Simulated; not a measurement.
# Ti6O: a trial structure relaxed

Where does Ti6O go from the start given, anti-CaB6 type (Pm-3m, No. 221)?

Computed with an electronic-structure code (DFT PBE, scalar-relativistic, plane waves, PAW, unless a step's input says otherwise).

## 1. The structure to begin with

Symmetry: Pm-3m, No. 221, cubic system. Conventional cell: a = 4.791 Å, b = 4.791 Å, c = 4.791 Å, α = 90.00°, β = 90.00°, γ = 90.00°. Ti (site symmetry 4mm) is surrounded by 5 Ti at 1.92 to 2.03 Å. O (site symmetry m-3m) is surrounded by 24 Ti at 3.52 Å.

As a file:

```xyz
7
Lattice="4.7907 0.0000 0.0000 0.0000 4.7907 0.0000 0.0000 0.0000 4.7907" Properties=species:S:1:pos:R:3 pbc="T T T"
Ti    2.3954    2.3954    0.9581
Ti    2.3954    2.3954    3.8326
Ti    0.9581    2.3954    2.3954
Ti    3.8326    2.3954    2.3954
Ti    2.3954    0.9581    2.3954
Ti    2.3954    3.8326    2.3954
O     0.0000    0.0000    0.0000
```

## 2. Probe: one point at the start

File input.yaml:

```yaml
crystal:
  lattice:
    - [4.7907100999, 0.0, 0.0]
    - [0.0, 4.7907100999, 0.0]
    - [0.0, 0.0, 4.7907100999]
  atoms:
    - { symbol: Ti, position: [0.5, 0.5, 0.2], spin: 1.0 }
    - { symbol: Ti, position: [0.5, 0.5, 0.8], spin: 1.0 }
    - { symbol: Ti, position: [0.2, 0.5, 0.5], spin: 1.0 }
    - { symbol: Ti, position: [0.8, 0.5, 0.5], spin: 1.0 }
    - { symbol: Ti, position: [0.5, 0.2, 0.5], spin: 1.0 }
    - { symbol: Ti, position: [0.5, 0.8, 0.5], spin: 1.0 }
    - { symbol: O, position: [0.0, 0.0, 0.0] }
basis:
  ecutwfc: 420
kpoints:
  mp_grid: { grid: [4, 4, 4] }
hamiltonian:
  xc: pbe
scf:
  occupations: { method: gaussian, width: 0.1 }
  lower_state_search: "off"
output:
  forces: true
  stress: true
  eigenvalues: true
  populations: true
magnetization:
  spin_polarized: true
```

Launch:

```console
$ dft run input.yaml --threads 1 --pin off --max-ram 2560MiB --backend cpu --events-out ev --progress --plain --runs-dir out
```

The log of the run, shortened:

```text
Warning: RAYON_NUM_THREADS=1 ignored (pool sized by the plan → 1); use --threads N
[...]
Pseudopotentials: kind: paw
Pseudopotential: Ti, paw, valence charge 12, recommended cutoff 420 eV (normal), Ti.paw
Pseudopotential: O, paw, valence charge 6, recommended cutoff 420 eV (normal), O.paw
Functional definition: PBE
[...]
Crystal: 7 atoms, lattice volume = 109.951 Å³
Basis set: ecut = 420 eV, 2109 PW (Γ), exchange–correlation on 72×72×72 points (8 copies of the dense FFT grid, shifted against one another)
Bands: 51, of which v1, the nominal top of the filled ones, is band 39 counted from 1 (38 counted from 0)
Symmetry: 48 space group operations
Space group: Pm-3m (ITA 221), of the structure as read, at distance tolerance 4.8e-5 Å
Magnetic group: BNS 221.92 (UNI 1594), of the structure as read, at distance tolerance 4.8e-5 Å
k-points: 10 of 64
[...]
WARN: the starting moments were not kept: the SCF closed with an absolute magnetisation of 4.3e-5 μB, where they sum to 6 μB in size (6 sites). That is at most 0.1 of that sum. Measured as dr2_m measures the in/out step, that magnetisation stands 1.4e-10 eV from none, at or under the [...]
  atom   2  Ti     0.00000000    -0.00000000     8.56484511
  atom   3  Ti    -8.56484511    -0.00000000     0.00000000
  atom   4  Ti     8.56484511     0.00000000     0.00000000
  atom   5  Ti     0.00000000    -8.56484511     0.00000000
  atom   6  Ti    -0.00000000     8.56484511     0.00000000
  atom   7  O     -0.00000000     0.00000000     0.00000000
[...]
--- Stress (GPa, compression-positive) ---
       61.352348       0.000000       0.000000
        0.000000      61.352348       0.000000
        0.000000       0.000000      61.352348
  P = ⅓ Tr σ = 61.3523 GPa (613.523 kbar)
--- Band table (eV; the first three rows and the last of 20) ---
[...]
--- Löwdin populations: 7 sites ---
  site symbol       q [e]    m [muB]
     0     Ti     11.8274    -0.0000
     1     Ti     11.8274    -0.0000
     2     Ti     11.8274    -0.0000
     3     Ti     11.8274    -0.0000
     4     Ti     11.8274    -0.0000
     5     Ti     11.8274    -0.0000
     6      O      6.7168     0.0000
  spilling = 0.004084 (of n_electrons = 78.000000)
```

It took 28 s on 1 thread of Arm Neoverse V2, shared host; peak memory 0.41 GiB.

By site:

```csv
atom,Löwdin electrons
Ti1,11.83
Ti2,11.83
Ti3,11.83
Ti4,11.83
Ti5,11.83
Ti6,11.83
O7,6.72
```

The Löwdin counts miss 0.32 of the 78 electrons, which the atomic orbitals do not span, so they are no charges.

The probe gives pressure 61.4 GPa, largest force 8.56 eV/Å, gap on this mesh none (metal). With stress or forces this large, a rough relaxation on a coarse mesh goes ahead of the careful one.

(Part 1 of 3 ends here.)
